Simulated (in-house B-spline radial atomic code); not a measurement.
# Rn²²⁺: excited configurations in jj coupling

How much energy does it take to promote electrons of Rn²²⁺ to other shells? Each configuration is solved by itself and compared with the reference.

Method: Dirac-Hartree-Fock, average of configuration, Fermi nucleus, basis-set limit. Code: in-house B-spline radial atomic code version 1.

### Step 1. The atom as given

* element: radon (Z = 86)
* charge: +22
* electrons: 64
* configuration: 1s2 2s2 2p6 3s2 3p6 3d10 4s2 4p6 4d10 4f14 5s2 5p-2
* Hamiltonian: Dirac-Coulomb
* nucleus: Fermi, rms radius 5.691 fm

In configurations, a minus sign after the shell means j = l − 1/2 and a plus sign j = l + 1/2; the count of electrons follows.

Settings, as recorded:

```ini
Z = 86
electrons = 64.0
configuration = 1s2 2s2 2p6 3s2 3p6 3d10 4s2 4p6 4d10 4f14 5s2 5p-2
hamiltonian = dirac
method = hf
spin_polarised = False
nucleus = fermi
rms_radius = 5.6915
mass_number = 222
atomic_mass = 222.017576017
speed_of_light = 137.035999084
```

From the earlier run of the reference: total energy -23416.983720 hartree. Levels, eight at most:

| orbital | occupation | energy (eV) | <r> (bohr) |
| --- | --- | --- | --- |
| 4p1/2 | 2 | -1493.08 | 0.3545 |
| 4p3/2 | 4 | -1328.65 | 0.3877 |
| 4d3/2 | 4 | -1096.37 | 0.3871 |
| 4d5/2 | 6 | -1064.89 | 0.3970 |
| 4f5/2 | 6 | -760.45 | 0.3903 |
| 4f7/2 | 8 | -752.56 | 0.3950 |
| 5s1/2 | 2 | -685.26 | 0.7159 |
| 5p1/2 | 2 | -630.02 | 0.7388 |

### Step 2. 1s2 2s2 2p6 3s2 3p6 3d10 4s2 4p6 4d-4 4d+5 4f14 5s2 5p+2 8d+1

Settings: those of step 1 with these lines changed.

```diff
@@ -2,3 +2,3 @@
 electrons = 64.0
-configuration = 1s2 2s2 2p6 3s2 3p6 3d10 4s2 4p6 4d10 4f14 5s2 5p-2
+configuration = 1s2 2s2 2p6 3s2 3p6 3d10 4s2 4p6 4d-4 4d+5 4f14 5s2 5p+2 8d+1
 hamiltonian = dirac
```

Main fields of the result record, rounded:

```text
{
  "status": "converged",
  "iterations": 9,
  "energy [hartree]": {"total": -23380.3125857, "kinetic": 27715.7333893, "nuclear": -58214.9563551, "coulomb": 7508.27640578, "exact_exchange": -389.366025702},
  "breit [hartree]": {"gaunt": 32.67691, "retardation": -3.45077, "frequency_dependence": -0.7157923},
  "qed [hartree]": {"self_energy": 25.47627, "uehling": -5.758513, "wichmann_kroll": 0.282438},
  "recoil [hartree]": 0.03409323,
  "total_with_corrections [hartree]": -23331.7679582,
  "orbitals [hartree, bohr; first row names the columns]": [
    ["name", "occ", "eps", "<r>"],
    ["1s1/2", 2.0, -3663.3276, 0.015043],
    ["2s1/2", 2.0, -690.6998, 0.062478],
    ["2p1/2", 2.0, -664.29821, 0.051082],
    ["2p3/2", 4.0, -562.99724, 0.060457],
    ["3s1/2", 2.0, -188.08221, 0.16211],
    ["3p1/2", 2.0, -176.17165, 0.15306],
    ["3p3/2", 4.0, -152.94625, 0.16989],
    ["3d3/2", 4.0, -133.91342, 0.14734],
    ["3d5/2", 6.0, -129.04541, 0.1526],
    ["4s1/2", 2.0, -61.737275, 0.35359],
    ["4p1/2", 2.0, -56.43878, 0.35384],
    ["4p3/2", 4.0, -50.345013, 0.38574],
    ["4d3/2", 4.0, -41.868868, 0.38412],
    ["4d5/2", 5.0, -40.720894, 0.39411],
    ["4f5/2", 6.0, -29.536617, 0.38492],
    ["4f7/2", 8.0, -29.18516, 0.39003],
    ["5s1/2", 2.0, -26.21182, 0.70746],
    ["5p3/2", 2.0, -22.522629, 0.7791],
    ["8d5/2", 1.0, -5.5612809, 2.9925]
  ],
  "sum_r [bohr^k]": {"-1": 677.0049, "1": 21.17411, "2": 18.28272},
  "energy_minus_base [hartree]": 36.6711346,
  "energy_minus_base_with_corrections [hartree]": 36.6145493
}
```

It took 1.3 s on 1 thread, shared host.

energy_minus_base is the energy less that of the reference run.

### Step 3. 1s2 2s2 2p6 3s2 3p6 3d10 4s2 4p6 4d10 4f14 5s2 5p+1 9d+1

Settings: those of step 2 with these lines changed.

```diff
@@ -2,3 +2,3 @@
 electrons = 64.0
-configuration = 1s2 2s2 2p6 3s2 3p6 3d10 4s2 4p6 4d-4 4d+5 4f14 5s2 5p+2 8d+1
+configuration = 1s2 2s2 2p6 3s2 3p6 3d10 4s2 4p6 4d10 4f14 5s2 5p+1 9d+1
 hamiltonian = dirac
```

Results of the run:

```text
{
  "status": "converged",
  "iterations": 9,
  "energy [hartree]": {"total": -23396.4524905, "kinetic": 27730.04258, "nuclear": -58282.5350472, "coulomb": 7549.09543788, "exact_exchange": -393.055461253},
  "breit [hartree]": {"gaunt": 32.68471, "retardation": -3.451955, "frequency_dependence": -0.7136609},
  "qed [hartree]": {"self_energy": 25.47097, "uehling": -5.757845, "wichmann_kroll": 0.2824035},
  "recoil [hartree]": 0.03406109,
  "total_with_corrections [hartree]": -23347.903805,
  "orbitals [hartree, bohr; first row names the columns]": [
    ["name", "occ", "eps", "<r>"],
    ["1s1/2", 2.0, -3662.5073, 0.015043],
    ["2s1/2", 2.0, -689.85043, 0.062481],
    ["2p1/2", 2.0, -663.43473, 0.051083],
    ["2p3/2", 4.0, -562.15742, 0.060462],
    ["3s1/2", 2.0, -187.34396, 0.16215],
    ["3p1/2", 2.0, -175.42341, 0.1531],
    ["3p3/2", 4.0, -152.21285, 0.16998],
    ["3d3/2", 4.0, -133.14568, 0.14741],
    ["3d5/2", 6.0, -128.32272, 0.1525],
    ["4s1/2", 2.0, -61.228158, 0.35451],
    ["4p1/2", 2.0, -55.89158, 0.35485],
    ["4p3/2", 4.0, -49.931225, 0.38704],
    ["4d3/2", 4.0, -41.352444, 0.38598],
    ["4d5/2", 6.0, -40.225252, 0.39622],
    ["4f5/2", 6.0, -29.015925, 0.38843],
    ["4f7/2", 8.0, -28.74388, 0.39355],
    ["5s1/2", 2.0, -25.950541, 0.71164],
    ["5p3/2", 1.0, -22.397345, 0.78457],
    ["9d5/2", 1.0, -4.2220192, 3.9732]
  ],
  "sum_r [bohr^k]": {"-1": 677.7907, "1": 21.8623, "2": 25.50548},
  "energy_minus_base [hartree]": 20.5312297,
  "energy_minus_base_with_corrections [hartree]": 20.4787024
}
```

Wall time 2.3 s (1 thread, shared host).

### Step 4. Run with 1s2 2s2 2p6 3s2 3p6 3d10 4s2 4p6 4d10 4f14 5s2 5p+1 7s1

Settings: those of step 3 with these lines changed.

```diff
@@ -2,3 +2,3 @@
 electrons = 64.0
-configuration = 1s2 2s2 2p6 3s2 3p6 3d10 4s2 4p6 4d10 4f14 5s2 5p+1 9d+1
+configuration = 1s2 2s2 2p6 3s2 3p6 3d10 4s2 4p6 4d10 4f14 5s2 5p+1 7s1
 hamiltonian = dirac
```

Results of the run:

```text
{
  "status": "converged",
  "iterations": 9,
  "energy [hartree]": {"total": -23401.6084674, "kinetic": 27736.4405447, "nuclear": -58313.954157, "coulomb": 7569.03833453, "exact_exchange": -393.133189656},
  "breit [hartree]": {"gaunt": 32.68932, "retardation": -3.452432, "frequency_dependence": -0.7135412},
  "qed [hartree]": {"self_energy": 25.47645, "uehling": -5.759086, "wichmann_kroll": 0.2824615},
  "recoil [hartree]": 0.03407393,
  "total_with_corrections [hartree]": -23353.0512177,
  "orbitals [hartree, bohr; first row names the columns]": [
    ["name", "occ", "eps", "<r>"],
    ["1s1/2", 2.0, -3662.1661, 0.015043],
    ["2s1/2", 2.0, -689.52456, 0.062481],
    ["2p1/2", 2.0, -663.1048, 0.051083],
    ["2p3/2", 4.0, -561.82848, 0.060463],
    ["3s1/2", 2.0, -187.02682, 0.16215],
    ["3p1/2", 2.0, -175.10291, 0.1531],
    ["3p3/2", 4.0, -151.89288, 0.16998],
    ["3d3/2", 4.0, -132.82447, 0.14742],
    ["3d5/2", 6.0, -128.00091, 0.1525],
    ["4s1/2", 2.0, -60.920742, 0.3545],
    ["4p1/2", 2.0, -55.580455, 0.35488],
    ["4p3/2", 4.0, -49.621281, 0.3871],
    ["4d3/2", 4.0, -41.041981, 0.38606],
    ["4d5/2", 6.0, -39.914268, 0.39632],
    ["4f5/2", 6.0, -28.705214, 0.3886],
    ["4f7/2", 8.0, -28.433001, 0.39372],
    ["5s1/2", 2.0, -25.667709, 0.71184],
    ["5p3/2", 1.0, -22.113981, 0.78541],
    ["7s1/2", 1.0, -9.3784552, 1.8573]
  ],
  "sum_r [bohr^k]": {"-1": 678.156, "1": 19.75126, "2": 11.7117},
  "energy_minus_base [hartree]": 15.3752528,
  "energy_minus_base_with_corrections [hartree]": 15.3312897
}
```

Wall time 1.2 s (1 thread, shared host).

### Step 5. Configuration 1s2 2s2 2p6 3s2 3p6 3d10 4s2 4p6 4d10 4f14 5s2 5p+1 7f+1

Settings: those of step 4 with these lines changed.

```diff
@@ -2,3 +2,3 @@
 electrons = 64.0
-configuration = 1s2 2s2 2p6 3s2 3p6 3d10 4s2 4p6 4d10 4f14 5s2 5p+1 7s1
+configuration = 1s2 2s2 2p6 3s2 3p6 3d10 4s2 4p6 4d10 4f14 5s2 5p+1 7f+1
 hamiltonian = dirac
```

Results of the run:

```text
{
  "status": "converged",
  "iterations": 9,
  "energy [hartree]": {"total": -23398.7933079, "kinetic": 27732.3116184, "nuclear": -58300.1433212, "coulomb": 7562.12852485, "exact_exchange": -393.090130015},
  "breit [hartree]": {"gaunt": 32.68382, "retardation": -3.451868, "frequency_dependence": -0.7136353},
  "qed [hartree]": {"self_energy": 25.47079, "uehling": -5.75782, "wichmann_kroll": 0.2824023},
  "recoil [hartree]": 0.03406376,
  "total_with_corrections [hartree]": -23350.2455566,
  "orbitals [hartree, bohr; first row names the columns]": [
    ["name", "occ", "eps", "<r>"],
    ["1s1/2", 2.0, -3662.3019, 0.015043],
    ["2s1/2", 2.0, -689.641, 0.062481],
    ["2p1/2", 2.0, -663.22682, 0.051083],
    ["2p3/2", 4.0, -561.94783, 0.060462],
    ["3s1/2", 2.0, -187.12994, 0.16216],
    ["3p1/2", 2.0, -175.20879, 0.1531],
    ["3p3/2", 4.0, -151.99989, 0.16998],
    ["3d3/2", 4.0, -132.93104, 0.14741],
    ["3d5/2", 6.0, -128.11033, 0.1525],
    ["4s1/2", 2.0, -61.022519, 0.35454],
    ["4p1/2", 2.0, -55.686051, 0.35489],
    ["4p3/2", 4.0, -49.727451, 0.3871],
    ["4d3/2", 4.0, -41.148623, 0.38606],
    ["4d5/2", 6.0, -40.02172, 0.39632],
    ["4f5/2", 6.0, -28.811121, 0.38859],
    ["4f7/2", 8.0, -28.542051, 0.39368],
    ["5s1/2", 2.0, -25.763936, 0.71201],
    ["5p3/2", 1.0, -22.214997, 0.78511],
    ["7f7/2", 1.0, -6.5632337, 2.3781]
  ],
  "sum_r [bohr^k]": {"-1": 677.9954, "1": 20.27175, "2": 14.26376},
  "energy_minus_base [hartree]": 18.1904123,
  "energy_minus_base_with_corrections [hartree]": 18.1369509
}
```

It took 1.2 s on 1 thread, shared host.

### Step 6. The excitation energies

| net move | configuration | energy above the reference (eV) | with Breit, QED, recoil (eV) | largest <r> (bohr) |
| --- | --- | --- | --- | --- |
| 2×5p1/2 → 5p3/2, 7s | 1s2 2s2 2p6 3s2 3p6 3d10 4s2 4p6 4d10 4f14 5s2 5p+1 7s1 | 418.38 | 417.19 | 1.86 |
| 2×5p1/2 → 5p3/2, 7f7/2 | 1s2 2s2 2p6 3s2 3p6 3d10 4s2 4p6 4d10 4f14 5s2 5p+1 7f+1 | 494.99 | 493.53 | 2.38 |
| 2×5p1/2 → 5p3/2, 9d5/2 | 1s2 2s2 2p6 3s2 3p6 3d10 4s2 4p6 4d10 4f14 5s2 5p+1 9d+1 | 558.68 | 557.25 | 3.97 |
| 4d5/2, 2×5p1/2 → 2×5p3/2, 8d5/2 | 1s2 2s2 2p6 3s2 3p6 3d10 4s2 4p6 4d-4 4d+5 4f14 5s2 5p+2 8d+1 | 997.87 | 996.33 | 2.99 |

The energies run from 418.38 eV (2×5p1/2 → 5p3/2, 7s) to 997.87 eV (4d5/2, 2×5p1/2 → 2×5p3/2, 8d5/2). 1 of them lies more than 2 % above the ionisation threshold that Koopmans' theorem gives (630.02 eV), where such states can decay by emitting an electron. Two partly filled shells share a symmetry and can mix in the average, which may lower the energy, for: 4d5/2, 2×5p1/2 → 2×5p3/2, 8d5/2. These are averages over configurations, without correlation, not spectroscopic levels.
